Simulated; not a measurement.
# YbB2 (AlB2 type): the equilibrium volume

Aim: the volume at which the pressure of YbB2 (AlB2 type) vanishes. This structure was made by substitution into a known type, so it needn't be the compound's stable form.

Computed with an electronic-structure code (DFT PBE, scalar-relativistic, plane waves, PAW, unless a step's input says otherwise).

### Step 1. The structure to begin with

Symmetry: P6/mmm, No. 191, hexagonal system. The conventional cell has a = 3.636 Å, b = 3.636 Å, c = 3.937 Å, α = 90.00°, β = 90.00°, γ = 120.00°. Yb (site symmetry 6/mmm) has 12 B at 2.88 Å in its first shell of neighbours. B (site symmetry -6m2) is surrounded by 3 B at 2.10 Å and 6 Yb at 2.88 Å.

Structure file:

```
CELL_PARAMETERS angstrom
3.63614 0.00000 0.00000
-1.81807 3.14899 0.00000
0.00000 0.00000 3.93707
ATOMIC_POSITIONS crystal
Yb 0.00000 0.00000 0.00000
B 0.33333 0.66667 0.50000
B 0.66667 0.33333 0.50000
```

### Step 2. Full relaxation

File input.yaml:

```yaml
crystal:
  lattice:
    - [3.6361356909, 0.0, 0.0]
    - [-1.8180678455, 3.1489858799, 0.0]
    - [0.0, 0.0, 3.9370697829]
  atoms:
    - { symbol: Yb, position: [0.0, 0.0, 0.0] }
    - { symbol: B, position: [0.3333333333, 0.6666666667, 0.5] }
    - { symbol: B, position: [0.6666666667, 0.3333333333, 0.5] }
basis:
  ecutwfc: 420
  ecutrho_ratio: 4
kpoints:
  mp_grid: { grid: [10, 10, 8] }
hamiltonian:
  xc: pbe
scf:
  occupations: { method: gaussian, width: 0.05 }
output:
  forces: true
  stress: true
  eigenvalues: true
relax:
  f_tol: 0.01
  max_steps: 60
  cell: { stress_tol: 0.04 }
```

The run is started by

```sh
$ dft run input.yaml --threads 2 --pin off --max-ram 2662MiB --backend cpu --events-out ev --progress --plain --runs-dir out
```

What it wrote:

```text
Warning: RAYON_NUM_THREADS=2 ignored (pool sized by the plan → 2); use --threads N
Engine: dft, aarch64-unknown-linux-gnu
Pseudopotentials: kind: paw
Pseudopotential: Yb, paw, valence charge 24, recommended cutoff 420 eV (normal), Yb.paw
Pseudopotential: B, paw, valence charge 3, recommended cutoff 420 eV (normal), B.paw
Functional definition: PBE
  parameter kappa = 0.804
  parameter beta = 0.06672455060314922
  exchange = pbe_x(kappa = kappa, mu = beta*pi^2/3)
  correlation = pbe_c(beta = beta)
Crystal: 3 atoms, lattice volume = 45.080 Å³
Basis set: ecut = 420 eV, 877 PW (Γ), exchange–correlation on 50×50×54 points (8 copies of the dense FFT grid, shifted against one another)
Bands: 19, of which v1, the nominal top of the filled ones, is band 15 counted from 1 (14 counted from 0)
Symmetry: 24 space group operations
Space group: P6/mmm (ITA 191), of the structure as read, at distance tolerance 3.6e-5 Å
k-points: 70 of 800
Non-local potential: Yb, projectors of the file, l = 0: 3, l = 1: 2, l = 2: 2, l = 3: 3
Non-local potential: B, projectors of the file, l = 0: 2, l = 1: 2, l = 2: 1
PAW form: soft (Blöchl's): semilocal exchange-correlation on the pseudo side does not see the compensation charge
PAW one-centre angular grid: Yb, 590 points (default); XC on 64 Gauss nodes
PAW one-centre angular grid: B, 110 points (default); XC on 64 Gauss nodes
Initial density: superposition of atomic densities (neutral atoms: chi_scale 0, normalization atom), corrected by the library's trained network
Initial wavefunctions: pseudopotential atomic-orbital guess
Functional: x = pbe(κ = 0.804, μ = 0.2195149727645171), c = pbe(β = 0.06672455060314922)
SCF iter   1: F=—  HF=-14106.906644 eV  |F-HF|=—  |Δ(HF+E_count)|=         —  Δρ=1.82e-2  dr2=1.30e-1  ethr=1.77e-3  ⟨swp⟩=5.3  Hψ=6209  notcnv=0
preconditioner: auto → none  [metal: Δε(μ)=0.030 eV  Ē_g=10.099 eV  σ=0.050 eV  W_gap=0.32  n_scr=8 (ndim 8)  ℏωp=29.3 eV  f_vac=0.000  D(μ)=1.68/eV (n_scr^D=20)  sad-step TF]
SCF iter   2: F=—  HF=-14106.896622 eV  |F-HF|=—  |Δ(HF+E_count)|=   1.00e-2  Δρ=8.45e-3  dr2=2.99e-2  ethr=4.34e-4  ⟨swp⟩=1.9  Hψ=2425  notcnv=0
SCF iter   3: F=—  HF=-14106.894048 eV  |F-HF|=—  |Δ(HF+E_count)|=   2.57e-3  Δρ=6.58e-4  dr2=1.64e-4  ethr=9.98e-5  ⟨swp⟩=1.6  Hψ=1642  notcnv=0  defer=1
SCF iter   4: F=—  HF=-14106.893959 eV  |F-HF|=—  |Δ(HF+E_count)|=   8.92e-5  Δρ=6.22e-4  dr2=1.38e-4  ethr=5.48e-7  ⟨swp⟩=2.6  Hψ=2763  notcnv=0  defer=1
SCF iter   5: F=—  HF=-14106.893951 eV  |F-HF|=—  |Δ(HF+E_count)|=   7.55e-6  Δρ=1.51e-4  dr2=9.48e-6  ethr=4.61e-7  ⟨swp⟩=2.0  Hψ=1769  notcnv=0  defer=1
SCF iter   6: F=—  HF=-14106.893944 eV  |F-HF|=—  |Δ(HF+E_count)|=   7.30e-6  Δρ=1.02e-4  dr2=3.84e-6  ethr=3.16e-8  ⟨swp⟩=1.2  Hψ=1363  notcnv=0  defer=1
SCF iter   7: F=—  HF=-14106.893943 eV  |F-HF|=—  |Δ(HF+E_count)|=   2.81e-7  Δρ=6.88e-5  dr2=1.81e-6  ethr=1.28e-8  ⟨swp⟩=1.2  Hψ=1351  notcnv=0  defer=1
SCF iter   8: F=-14106.893943 eV  HF=-14106.893943 eV  |F-HF|=2.82e-8  |Δ(HF+E_count)|=   2.07e-7  Δρ=4.93e-6  dr2=1.33e-8  ethr=3.33e-10  ⟨swp⟩=5.2  Hψ=6784  notcnv=0
SCF 1 converged in 8 iterations: F = -14106.893943 eV  dr2 = 1.33e-8
relax step   1: F+E_penalty+E_count = -14106.89394322 eV  Δ(F+E_penalty+E_count) = +0.000e0 eV  max|allowed force component| = 3.454e-16 eV/Å  Δτ_max = 0.0000 Å  P = -23.294 GPa  Ω = 45.080 Å³  (8 SCF iters, dr2 threshold 1.00e-7 eV, accepted)
Crystal: 3 atoms, lattice volume = 39.975 Å³
Basis set: ecut = 420 eV, 787 PW (Γ), exchange–correlation on 50×50×54 points (8 copies of the dense FFT grid, shifted against one another)
Initial density: handed on by an earlier stage of this run
Initial wavefunctions: those handed on with the density
SCF iter   1: F=—  HF=-14107.874610 eV  |F-HF|=—  |Δ(HF+E_count)|=         —  Δρ=9.65e-2  dr2=3.49e0  ethr=3.10e-3  ⟨swp⟩=6.9  Hψ=8335  notcnv=0
preconditioner: auto → none  [metal: Δε(μ)=0.007 eV  Ē_g=10.169 eV  σ=0.050 eV  W_gap=0.07  n_scr=8 (ndim 8)  ℏωp=31.1 eV  f_vac=0.000  D(μ)=10.95/eV (n_scr^D=224)]
SCF iter   2: F=—  HF=-14107.701010 eV  |F-HF|=—  |Δ(HF+E_count)|=   1.74e-1  Δρ=4.39e-2  dr2=8.14e-1  ethr=3.10e-3  ⟨swp⟩=2.3  Hψ=2538  notcnv=0
SCF iter   3: F=—  HF=-14107.649441 eV  |F-HF|=—  |Δ(HF+E_count)|=   5.16e-2  Δρ=2.64e-2  dr2=2.34e-1  ethr=2.71e-3  ⟨swp⟩=2.5  Hψ=2078  notcnv=0
SCF iter   4: F=—  HF=-14107.627910 eV  |F-HF|=—  |Δ(HF+E_count)|=   2.15e-2  Δρ=4.77e-3  dr2=6.20e-3  ethr=7.80e-4  ⟨swp⟩=2.3  Hψ=2588  notcnv=0  defer=5
SCF iter   5: F=—  HF=-14107.627396 eV  |F-HF|=—  |Δ(HF+E_count)|=   5.13e-4  Δρ=7.11e-4  dr2=8.57e-5  ethr=2.07e-5  ⟨swp⟩=2.3  Hψ=2438  notcnv=0  defer=5
SCF iter   6: F=—  HF=-14107.627443 eV  |F-HF|=—  |Δ(HF+E_count)|=   4.69e-5  Δρ=7.35e-4  dr2=1.44e-4  ethr=2.86e-7  ⟨swp⟩=2.8  Hψ=2849  notcnv=0  defer=5
SCF iter   7: F=—  HF=-14107.627404 eV  |F-HF|=—  |Δ(HF+E_count)|=   3.91e-5  Δρ=1.36e-4  dr2=5.12e-6  ethr=2.86e-7  ⟨swp⟩=2.5  Hψ=2317  notcnv=0  defer=5
SCF iter   8: F=—  HF=-14107.627404 eV  |F-HF|=—  |Δ(HF+E_count)|=   1.60e-7  Δρ=4.67e-5  dr2=5.49e-7  ethr=1.71e-8  ⟨swp⟩=2.2  Hψ=2178  notcnv=0  defer=5
SCF iter   9: F=-14107.627404 eV  HF=-14107.627404 eV  |F-HF|=3.44e-9  |Δ(HF+E_count)|=   4.93e-8  Δρ=5.75e-6  dr2=9.01e-9  ethr=1.00e-9  ⟨swp⟩=7.9  Hψ=7969  notcnv=0
SCF 2 converged in 9 iterations: F = -14107.627404 eV  dr2 = 9.01e-9
relax step   2: F+E_penalty+E_count = -14107.62740386 eV  Δ(F+E_penalty+E_count) = -7.335e-1 eV  max|allowed force component| = 2.467e-16 eV/Å  Δτ_max = 0.0000 Å  P = -16.105 GPa  Ω = 39.975 Å³  energy of the carried Pulay correction = +3.627e-3 eV  (9 SCF iters, dr2 threshold 3.00e-7 eV, accepted)
Crystal: 3 atoms, lattice volume = 35.662 Å³
Basis set: ecut = 420 eV, 709 PW (Γ), exchange–correlation on 50×50×54 points (8 copies of the dense FFT grid, shifted against one another)
SCF iter   1: F=—  HF=-14108.262998 eV  |F-HF|=—  |Δ(HF+E_count)|=         —  Δρ=1.05e-1  dr2=3.69e0  ethr=3.10e-3  ⟨swp⟩=6.6  Hψ=7854  notcnv=0
preconditioner: auto → none  [metal: Δε(μ)=0.006 eV  Ē_g=10.558 eV  σ=0.050 eV  W_gap=0.07  n_scr=8 (ndim 8)  ℏωp=32.9 eV  f_vac=0.000  D(μ)=9.77/eV (n_scr^D=224)]
SCF iter   2: F=—  HF=-14108.059191 eV  |F-HF|=—  |Δ(HF+E_count)|=   2.04e-1  Δρ=4.40e-2  dr2=7.56e-1  ethr=3.10e-3  ⟨swp⟩=2.0  Hψ=2114  notcnv=0
SCF iter   3: F=—  HF=-14108.008721 eV  |F-HF|=—  |Δ(HF+E_count)|=   5.05e-2  Δρ=2.78e-2  dr2=2.18e-1  ethr=2.52e-3  ⟨swp⟩=2.5  Hψ=1864  notcnv=0  defer=1
SCF iter   4: F=—  HF=-14107.985472 eV  |F-HF|=—  |Δ(HF+E_count)|=   2.32e-2  Δρ=1.62e-3  dr2=9.20e-4  ethr=7.27e-4  ⟨swp⟩=2.1  Hψ=2472  notcnv=0  defer=5
SCF iter   5: F=—  HF=-14107.984818 eV  |F-HF|=—  |Δ(HF+E_count)|=   6.54e-4  Δρ=8.01e-4  dr2=1.77e-4  ethr=3.07e-6  ⟨swp⟩=2.1  Hψ=2371  notcnv=0  defer=5
SCF iter   6: F=—  HF=-14107.984808 eV  |F-HF|=—  |Δ(HF+E_count)|=   9.78e-6  Δρ=1.58e-4  dr2=3.16e-6  ethr=5.91e-7  ⟨swp⟩=2.6  Hψ=2091  notcnv=0  defer=5
SCF iter   7: F=—  HF=-14107.984812 eV  |F-HF|=—  |Δ(HF+E_count)|=   3.41e-6  Δρ=4.08e-5  dr2=1.69e-7  ethr=1.00e-9  ⟨swp⟩=8.9  Hψ=8797  notcnv=0
SCF iter   8: F=—  HF=-14107.984811 eV  |F-HF|=—  |Δ(HF+E_count)|=   3.26e-7  Δρ=1.20e-5  dr2=2.58e-8  ethr=5.64e-10  ⟨swp⟩=6.0  Hψ=6660  notcnv=0
SCF iter   9: F=-14107.984811 eV  HF=-14107.984811 eV  |F-HF|=5.92e-8  |Δ(HF+E_count)|=   6.82e-8  Δρ=4.66e-6  dr2=5.56e-9  ethr=8.60e-11  ⟨swp⟩=6.3  Hψ=6723  notcnv=0
SCF 3 converged in 9 iterations: F = -14107.984811 eV  dr2 = 5.56e-9
relax step   3: F+E_penalty+E_count = -14107.98481125 eV  Δ(F+E_penalty+E_count) = -3.574e-1 eV  max|allowed force component| = 7.401e-17 eV/Å  Δτ_max = 0.0000 Å  P = -3.713 GPa  Ω = 35.662 Å³  energy of the carried Pulay correction = +7.045e-3 eV  (9 SCF iters, dr2 threshold 3.00e-7 eV, accepted)
[... 12 lines left out ...]
relax step   4: F+E_penalty+E_count = -14108.00112956 eV  Δ(F+E_penalty+E_count) = -1.632e-2 eV  max|allowed force component| = 2.961e-16 eV/Å  Δτ_max = 0.0000 Å  P = -2.032 GPa  Ω = 35.287 Å³  energy of the carried Pulay correction = +7.350e-3 eV  (7 SCF iters, dr2 threshold 3.00e-7 eV, accepted)
[... 11 lines left out ...]
relax step   5: F+E_penalty+E_count = -14108.00432231 eV  Δ(F+E_penalty+E_count) = -3.193e-3 eV  max|allowed force component| = 6.168e-17 eV/Å  Δτ_max = 0.0000 Å  P = +0.923 GPa  Ω = 34.550 Å³  energy of the carried Pulay correction = +7.983e-3 eV  (7 SCF iters, dr2 threshold 3.00e-7 eV, accepted)
[... 10 lines left out ...]
relax step   6: F+E_penalty+E_count = -14108.00486634 eV  Δ(F+E_penalty+E_count) = -5.440e-4 eV  max|allowed force component| = 2.344e-16 eV/Å  Δτ_max = 0.0000 Å  P = -0.009 GPa  Ω = 34.778 Å³  energy of the carried Pulay correction = +7.785e-3 eV  (6 SCF iters, dr2 threshold 3.00e-7 eV, accepted)
[... 12 lines left out ...]
relax step   7: F+E_penalty+E_count = -14108.00175042 eV  Δ(F+E_penalty+E_count) = +3.116e-3 eV  max|allowed force component| = 3.146e-16 eV/Å  Δτ_max = 0.0000 Å  P = -0.126 GPa  Ω = 34.778 Å³  stress off target by 1.28e-1 GPa  SCF on the basis re-selected at this cell (its energy is not comparable with the rows above)  (7 SCF iters)
[... 11 lines left out ...]
relax step   8: F+E_penalty+E_count = -14108.00178886 eV  Δ(F+E_penalty+E_count) = -3.844e-5 eV  max|allowed force component| = 1.727e-16 eV/Å  Δτ_max = 0.0000 Å  P = +0.002 GPa  Ω = 34.748 Å³  energy of the carried Pulay correction = +2.662e-5 eV  (6 SCF iters, dr2 threshold 4.11e-8 eV, accepted)
iter 1 solved again at ethr=1.76e-8 eV; its pass at ethr=3.10e-3 eV (dr2=5.28e-6 eV) is discarded
SCF iter   1: F=—  HF=-14108.001765 eV  |F-HF|=—  |Δ(HF+E_count)|=         —  Δρ=3.81e-6  dr2=2.79e-9  ethr=1.76e-8  ⟨swp⟩=5.6  Hψ=12707  notcnv=0
preconditioner: auto → none  [metal: Δε(μ)=0.009 eV  Ē_g=10.929 eV  σ=0.050 eV  W_gap=0.10  n_scr=8 (ndim 8)  ℏωp=33.3 eV  f_vac=0.000  D(μ)=4.62/eV (n_scr^D=72)]
SCF iter   2: F=—  HF=-14108.001771 eV  |F-HF|=—  |Δ(HF+E_count)|=   6.18e-6  Δρ=1.06e-6  dr2=3.07e-10  ethr=9.30e-12  ⟨swp⟩=3.5  Hψ=3386  notcnv=0
SCF iter   3: F=—  HF=-14108.001771 eV  |F-HF|=—  |Δ(HF+E_count)|=  1.02e-10  Δρ=6.88e-7  dr2=1.02e-10  ethr=1.02e-12  ⟨swp⟩=2.1  Hψ=2205  notcnv=0
iter 4 did not close the SCF: its close was put off for the readings that it lacked (scf_convergence_deferred on its scf_iter line)
SCF iter   4: F=-14108.001771 eV  HF=-14108.001771 eV  |F-HF|=9.09e-12  |Δ(HF+E_count)|=  4.55e-11  Δρ=1.44e-7  dr2=3.78e-12  ethr=1.00e-12  ⟨swp⟩=1.0  Hψ=1330  notcnv=0
iter 5 did not close the SCF: its close was put off for the readings that it lacked (scf_convergence_deferred on its scf_iter line)
SCF iter   5: F=-14108.001771 eV  HF=-14108.001771 eV  |F-HF|=1.82e-12  |Δ(HF+E_count)|=    0.00e0  Δρ=3.48e-8  dr2=1.28e-13  ethr=1.00e-12  ⟨swp⟩=1.0  Hψ=1330  notcnv=0
iter 6 did not close the SCF: its close was put off for the readings that it lacked (scf_convergence_deferred on its scf_iter line)
SCF iter   6: F=-14108.001771 eV  HF=-14108.001771 eV  |F-HF|=3.64e-12  |Δ(HF+E_count)|=  1.82e-12  Δρ=1.84e-8  dr2=3.13e-14  ethr=1.00e-12  ⟨swp⟩=1.0  Hψ=1332  notcnv=0
iter 7 did not close the SCF: its close was put off for the readings that it lacked (scf_convergence_deferred on its scf_iter line)
SCF iter   7: F=-14108.001771 eV  HF=-14108.001771 eV  |F-HF|=3.64e-12  |Δ(HF+E_count)|=  5.46e-12  Δρ=4.09e-9  dr2=1.44e-15  ethr=1.00e-12  ⟨swp⟩=1.0  Hψ=1332  notcnv=0
SCF iter   8: F=-14108.001771 eV  HF=-14108.001771 eV  |F-HF|=0.00e0  |Δ(HF+E_count)|=  3.64e-12  Δρ=4.57e-9  dr2=2.46e-15  ethr=1.00e-12  ⟨swp⟩=5.1  Hψ=6161  notcnv=0
SCF 9 converged in 8 iterations: F = -14108.001771 eV  dr2 = 2.46e-15
relax step   9: F+E_penalty+E_count = -14108.00177131 eV  Δ(F+E_penalty+E_count) = +1.755e-5 eV  max|allowed force component| = 1.110e-16 eV/Å  Δτ_max = 0.0000 Å  P = +0.001 GPa  Ω = 34.748 Å³  stress off target by 4.35e-3 GPa  SCF on the basis re-selected at this cell (its energy is not comparable with the rows above)  (8 SCF iters)
basis re-selected at this cell: Δ(F+E_penalty+E_count) = +1.755e-5 eV, ΔP = -0.001 GPa vs the last step (what re-selecting the basis moved, of the pressure what is left beyond the Pulay correction that the steps carried, after the strain that the cell walked since its last selection, with what the two solves' SCF thresholds leave and, on support functions, any second-order correction that the steps lacked; it is no measure of the basis error at this ecutwfc). This SCF's stress stands 4.35e-3 GPa from its target on what of the cell is left free (relax.cell.stress_tol is 4.00e-2 GPa) and its largest allowed force component is 1.11e-16 eV/Å (relax.f_tol is 1.00e-2 eV/Å): within both
SCF converged after 8 iterations
Free energy (F): -14108.001771 eV
Harris-Foulkes:  -14108.001771 eV  (|F-HF|=0.00e0)
Internal energy: -14107.995999 eV  (E = F + TS)
E sigma→0 (E₀):  -14107.998885 eV
Entropy (-TS):   -0.005772 eV (-1.924 meV/atom)
Fermi energy:    14.731486 eV
--- Per-component energies (eV) ---
  E_band       = 161.232623
  E_kinetic    = 464.807351
  E_local      = -5710.821708  (includes V_loc(G=0)·N_el)
  E_nonlocal   = 545.643603
  E_hartree    = 2508.412935
  E_xc         = -234.232542
  E_vxc        = -288.532764  (∫ρ·V_xc dr)
  E_paw        = -7496.850292  (= ΣΔE_a)
  E_vpaw       = 133.310272  (= ΣTr[D̂ρ^β])
  E_aug_tail   = -0.000003  (compensation charges beyond the density's cutoff)
  E_ewald      = -4184.955343
  E_smearing   = -0.005772  (= −TS)
  E_closure    = -0.000000  (closes the sum)
  Σ components = -14108.001771   (vs F -14108.001771, Δ=0.00e0)
--- Forces (eV/Å), atoms counted from 1 ---
  atom   1  Yb    -0.00000000     0.00000000     0.00000000
  atom   2  B     -0.00000000     0.00000000     0.00000000
  atom   3  B      0.00000000    -0.00000000    -0.00000000
  max |Σ_I F_I| component: 6.16e-32 eV/Å
--- Stress (GPa, compression-positive) ---
        0.003004       0.000000      -0.000000
        0.000000       0.003004       0.000000
       -0.000000       0.000000      -0.004346
  P = ⅓ Tr σ = 0.0006 GPa (0.006 kbar)
--- Band table (eV; the first three rows and the last of 70) ---
  k-point 0: bands = ["-36.1528", "-8.3662", "-7.9997", "-7.9997", "3.6622", "13.0948", "14.0453", "14.2893", "14.2893", "14.3006", "14.3678", "14.3678", "14.4006", "14.4043", "14.4043", "14.7816", "21.1701", "21.1701", "21.2186"]
  k-point 1: bands = ["-36.1522", "-8.4037", "-7.9977", "-7.9977", "3.8632", "12.1883", "14.0453", "14.1349", "14.1349", "14.3266", "14.3773", "14.3773", "14.4006", "14.6635", "14.6635", "15.6335", "20.3772", "20.3772", "20.8190"]
  k-point 2: bands = ["-36.1508", "-8.4921", "-7.9930", "-7.9930", "4.4082", "10.8270", "14.0147", "14.0147", "14.0454", "14.3252", "14.4007", "14.4022", "14.4022", "15.0744", "15.0744", "16.9468", "19.2974", "19.2974", "20.0097"]
  k-point 69: bands = ["-36.0724", "-8.7415", "-8.5574", "-8.3225", "7.4683", "8.4326", "11.3797", "13.9261", "14.1423", "14.2005", "14.3563", "14.3620", "14.3695", "14.3719", "14.4108", "14.4551", "21.2871", "22.9180", "23.4180"]
--- Relaxed structure (7 steps of the walk, 7 accepted, 2 SCFs on fresh bases) ---
  F+E_penalty+E_count = -14108.00177131 eV   max|allowed force component| = 1.110e-16 eV/Å   (the final SCF, on the basis selected at the relaxed cell)
  cell:  # Å, volume = 34.7476 Å³
    - [3.229428538815505, 2.5638572704324634e-11, -6.640891355086646e-34]
    - [-1.6147142694299559, 2.7967671543078683, 7.643654032524442e-35]
    - [-7.190505225392324e-34, -3.1957801001743666e-34, 3.847181889973452]
  atoms:
    - { symbol: Yb, position: [8.633447415422127e-35, -5.09669360727379e-35, -4.118046071574423e-84] }
    - { symbol: B, position: [0.33333333333333337, 0.6666666666666666, 0.5000000000000001] }
    - { symbol: B, position: [0.6666666666666666, 0.3333333333333333, 0.5000000000000001] }
```

Run time: 16 s. Hardware: 2 threads of Arm Neoverse V2, shared host; peak memory 0.37 GiB.

Step by step:

```csv
step,energy from step 1 (meV/atom),largest force component (eV/Å),pressure (GPa),volume (Å³/atom)
1,0.0,0.000,-23.29,15.027
2,-244.5,0.000,-16.10,13.325
3,-363.6,0.000,-3.71,11.887
4,-369.1,0.000,-2.03,11.762
5,-370.1,0.000,0.92,11.517
6,-370.3,0.000,-0.01,11.593
7,-369.3,0.000,-0.13,11.593
8,-369.3,0.000,0.00,11.583
9,-369.3,0.000,0.00,11.583
```

Step 1 is the start. Step 7 repeats a cell on a basis chosen anew, so the energy can jump there without a move. Step 9 repeats the geometry before it on a plane-wave basis chosen anew for the final cell, which leaves the energy as it was. The run keeps the 24 symmetry operations that it found, so it can't reach a distortion that breaks them.

Result: volume 11.583 Å³/atom, pressure 0.00 GPa, a metal on this mesh.

### Step 3. Full relaxation once more, on the mesh of the new cell

input.yaml: that of step 2 with these lines changed.

```diff
@@ -2,5 +2,5 @@
   lattice:
-    - [3.6361356909, 0.0, 0.0]
-    - [-1.8180678455, 3.1489858799, 0.0]
-    - [0.0, 0.0, 3.9370697829]
+    - [3.2294285388, 0.0, 0.0]
+    - [-1.6147142694, 2.7967671543, 0.0]
+    - [0.0, 0.0, 3.84718189]
   atoms:
@@ -13,3 +13,3 @@
 kpoints:
-  mp_grid: { grid: [10, 10, 8] }
+  mp_grid: { grid: [12, 12, 10] }
 hamiltonian:
@@ -24,3 +24,3 @@
   f_tol: 0.01
-  max_steps: 60
+  max_steps: 30
   cell: { stress_tol: 0.04 }
```

The run is started by

```sh
$ dft run input.yaml --threads 2 --pin off --max-ram 2662MiB --backend cpu --events-out ev --progress --plain --runs-dir out
```

What it wrote, shortened:

```text
Warning: RAYON_NUM_THREADS=2 ignored (pool sized by the plan → 2); use --threads N
[...]
[... 4 set-up lines as earlier in the session ...]
[...]
Crystal: 3 atoms, lattice volume = 34.748 Å³
Basis set: ecut = 420 eV, 709 PW (Γ), exchange–correlation on 48×48×54 points (8 copies of the dense FFT grid, shifted against one another)
Bands: 19, of which v1, the nominal top of the filled ones, is band 15 counted from 1 (14 counted from 0)
[... 1 set-up line as earlier in the session ...]
Space group: P6/mmm (ITA 191), of the structure as read, at distance tolerance 3.3e-5 Å
k-points: 114 of 1440
[...]
SCF iter   1: F=—  HF=-14108.015683 eV  |F-HF|=—  |Δ(HF+E_count)|=         —  Δρ=1.49e-2  dr2=6.14e-2  ethr=1.77e-3  ⟨swp⟩=5.7  Hψ=11031  notcnv=0
[...]
        0.000372       0.000000       0.000000
        0.000000       0.000372       0.000000
        0.000000       0.000000       0.000992
  P = ⅓ Tr σ = 0.0006 GPa (0.006 kbar)
--- Band table (eV; the first three rows and the last of 114) ---
  k-point 0: bands = ["-36.1424", "-8.3605", "-7.9868", "-7.9868", "3.6572", "13.0982", "14.0579", "14.2945", "14.2945", "14.3121", "14.3744", "14.3744", "14.3986", "14.3986", "14.4135", "14.7895", "21.1815", "21.1815", "21.2185"]
[...]
--- Relaxed structure (3 steps of the walk, 3 accepted, 1 SCFs on fresh bases) ---
  F+E_penalty+E_count = -14108.00677784 eV   max|allowed force component| = 2.961e-16 eV/Å   (the final SCF, on the basis selected at the relaxed cell)
  cell:  # Å, volume = 34.7396 Å³
    - [3.2294254418050734, 0.0, 0.0]
    - [-1.6147127209025367, 2.7967644722309783, 0.0]
    - [0.0, 0.0, 3.846309820317681]
  atoms:
    - { symbol: Yb, position: [-8.404167986921266e-35, -5.7385600294004905e-36, 0.0] }
    - { symbol: B, position: [0.33333333333333326, 0.6666666666666665, 0.5] }
    - { symbol: B, position: [0.6666666666666665, 0.33333333333333326, 0.5] }
```

It took 8.3 s on 2 threads of Arm Neoverse V2, shared host; peak memory 0.37 GiB.

How the relaxation went:

```csv
step,energy from step 1 (meV/atom),largest force component (eV/Å),pressure (GPa),volume (Å³/atom)
1,0.0,0.000,-0.03,11.583
2,0.0,0.000,0.03,11.577
3,0.0,0.000,0.00,11.580
4,0.0,0.000,0.00,11.580
```

Step 1 is the start. Step 4 repeats the geometry before it on a plane-wave basis chosen anew for the final cell, which leaves the energy as it was.

In short: volume 11.580 Å³/atom, pressure 0.00 GPa, a metal on this mesh.

### Step 4. The cell, before and after

The cell before and after:

| cell as typed | before | after | change |
| --- | --- | --- | --- |
| a (Å) | 3.636 | 3.229 | -11.2 % |
| b (Å) | 3.636 | 3.229 | -11.2 % |
| c (Å) | 3.937 | 3.846 | -2.3 % |
| volume (Å³/atom) | 15.027 | 11.580 | -22.9 % |
| shortest distance (Å) | 2.099 | 1.865 | -11.2 % |
| space group | P6/mmm | P6/mmm | same |

### Step 5. Outcome

| quantity | value |
| --- | --- |
| volume | 11.580 Å³/atom |
| pressure | 0.00 GPa |
| conventional cell | a = 3.229 Å, b = 3.229 Å, c = 3.846 Å, α = 90.00°, β = 90.00°, γ = 120.00° |
| gap on the mesh | none (metal) |

**Reading.** Over the 2 runs shown the cell moved from 15.03 to 11.58 Å³/atom, a change of -22.9 %, where the pressure is zero within 0.01 GPa. Spin polarisation wasn't allowed in this run. No U acts on the 4f shell, so its levels can lie too near the Fermi level. Spin–orbit coupling is left out, though the cell holds Yb; it splits the 4f levels.
